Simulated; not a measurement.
This session for a single point from an input written key by key of C2H3BClF, SMILES FB1CC1Cl with the program's Python interface holds a mistake.

Run as a notebook:

In [1]:
```python
import dft as az
import numpy as np
import pandas as pd
```

In [2]:
```python
deck = {
    "crystal": {
        "periodic": [False, False, False],
        "atoms": [
            {"symbol": "F", "position_ang": [-1.8547, -0.8503, 1.39]},
            {"symbol": "B", "position_ang": [-0.7773, -0.3833, 0.5845]},
            {"symbol": "C", "position_ang": [0.7172, 0.1241, 0.3953]},
            {"symbol": "C", "position_ang": [0.0219, -0.0253, -0.8166]},
            {"symbol": "Cl", "position_ang": [-0.643, 1.4803, -1.5374]},
            {"symbol": "H", "position_ang": [1.4916, -0.6631, 0.6057]},
            {"symbol": "H", "position_ang": [0.9333, 1.1602, 0.782]},
            {"symbol": "H", "position_ang": [0.2032, -0.8997, -1.4592]},
        ],
    },
    "basis": {"gaussian": {"orbitals": "def2-SVP"}},
    "correlation": {"method": "mp2"},
    "output": {"forces": True},
}
session = az.Session.from_dict(deck)
report = session.execute().report
```
```text
Traceback (most recent call last):
  File "<cell 2>", line 20, in <module>
    report = session.execute().report
             ^^^^^^^^^^^^^^^
AttributeError: 'dft.Session' object has no attribute 'execute'
```

Find the fault and give the corrected session.

The fault: a session has to be planned before it's executed. The correction:

```diff
--- before
+++ after
@@
 session = az.Session.from_dict(deck)
-report = session.execute().report
+report = session.plan(threads=1).execute().report
```

Run as a notebook:

(earlier cells as before)

**Cell 2**
```python
deck = {
    "crystal": {
        "periodic": [False, False, False],
        "atoms": [
            {"symbol": "F", "position_ang": [-1.8547, -0.8503, 1.39]},
            {"symbol": "B", "position_ang": [-0.7773, -0.3833, 0.5845]},
            {"symbol": "C", "position_ang": [0.7172, 0.1241, 0.3953]},
            {"symbol": "C", "position_ang": [0.0219, -0.0253, -0.8166]},
            {"symbol": "Cl", "position_ang": [-0.643, 1.4803, -1.5374]},
            {"symbol": "H", "position_ang": [1.4916, -0.6631, 0.6057]},
            {"symbol": "H", "position_ang": [0.9333, 1.1602, 0.782]},
            {"symbol": "H", "position_ang": [0.2032, -0.8997, -1.4592]},
        ],
    },
    "basis": {"gaussian": {"orbitals": "def2-SVP"}},
    "correlation": {"method": "mp2"},
    "output": {"forces": True},
}
session = az.Session.from_dict(deck)
report = session.plan(threads=1).execute().report
```

**Cell 3**
```python
print(f"E = {report['free_energy_ev']:.6f} eV = {report['free_energy_ev'] / 27.211386246:.7f} Ha")
print("converged:", report["converged"], " doubts:", report["published_state_doubts"] or "none")
symbols = ["F", "B", "C", "C", "Cl", "H", "H", "H"]
parts = report["correlation"]
for name in ("random_phase", "coupled_cluster", "perturbative"):
    if name in parts:
        print(f"{name:16s} {parts[name]['energy']['hartree']:12.7f} Ha")
if "second_order" in parts:
    pair = parts["second_order"]
    print(f"MP2 same spin {pair['same_spin']['hartree']:.7f} Ha, opposite spin {pair['opposite_spin']['hartree']:.7f} Ha")
```
Output:
```text
E = -17998.225096 eV = -661.4225726 Ha
converged: True  doubts: none
MP2 same spin -0.1735320 Ha, opposite spin -0.4973775 Ha
```

**Cell 4**
```python
forces = np.array(report["forces_ev_ang"])
print("largest force", round(float(np.linalg.norm(forces, axis=1).max()), 4), "eV/A, rms", round(float(np.sqrt((forces ** 2).mean())), 4))
charges = report["charge_distribution"]
table = pd.DataFrame({"atom": symbols, "mulliken": charges["mulliken_charges_e"], "lowdin": charges["lowdin_charges_e"]})
print(table.round(3).to_string())
print("dipole (e A):", np.round(charges["dipole_moment_e_ang"], 4) + 0.0)
```
Output:
```text
largest force 5.8301 eV/A, rms 1.8894
  atom  mulliken  lowdin
0    F    -0.191   0.148
1    B     0.340  -0.257
2    C    -0.158  -0.071
3    C    -0.158  -0.197
4   Cl    -0.123   0.223
5    H     0.093   0.064
6    H     0.101   0.058
7    H     0.097   0.032
dipole (e A): [ 0.2962 -0.1799  0.0451]
```

Reading the output:
- Total energies depend on the basis set; only differences at equal settings carry meaning.
- The geometry is a force-field or estimated start, not a minimum of this method, and the basis set is short of its limit.
- The Löwdin charges here are taken after orthogonalising the functions within each atom; they differ from plain Löwdin charges, and their signs can be unphysical.
- It ran for 3.6 s on 1 thread of Arm Neoverse V1, on a shared host, peak memory 0.27 GiB.
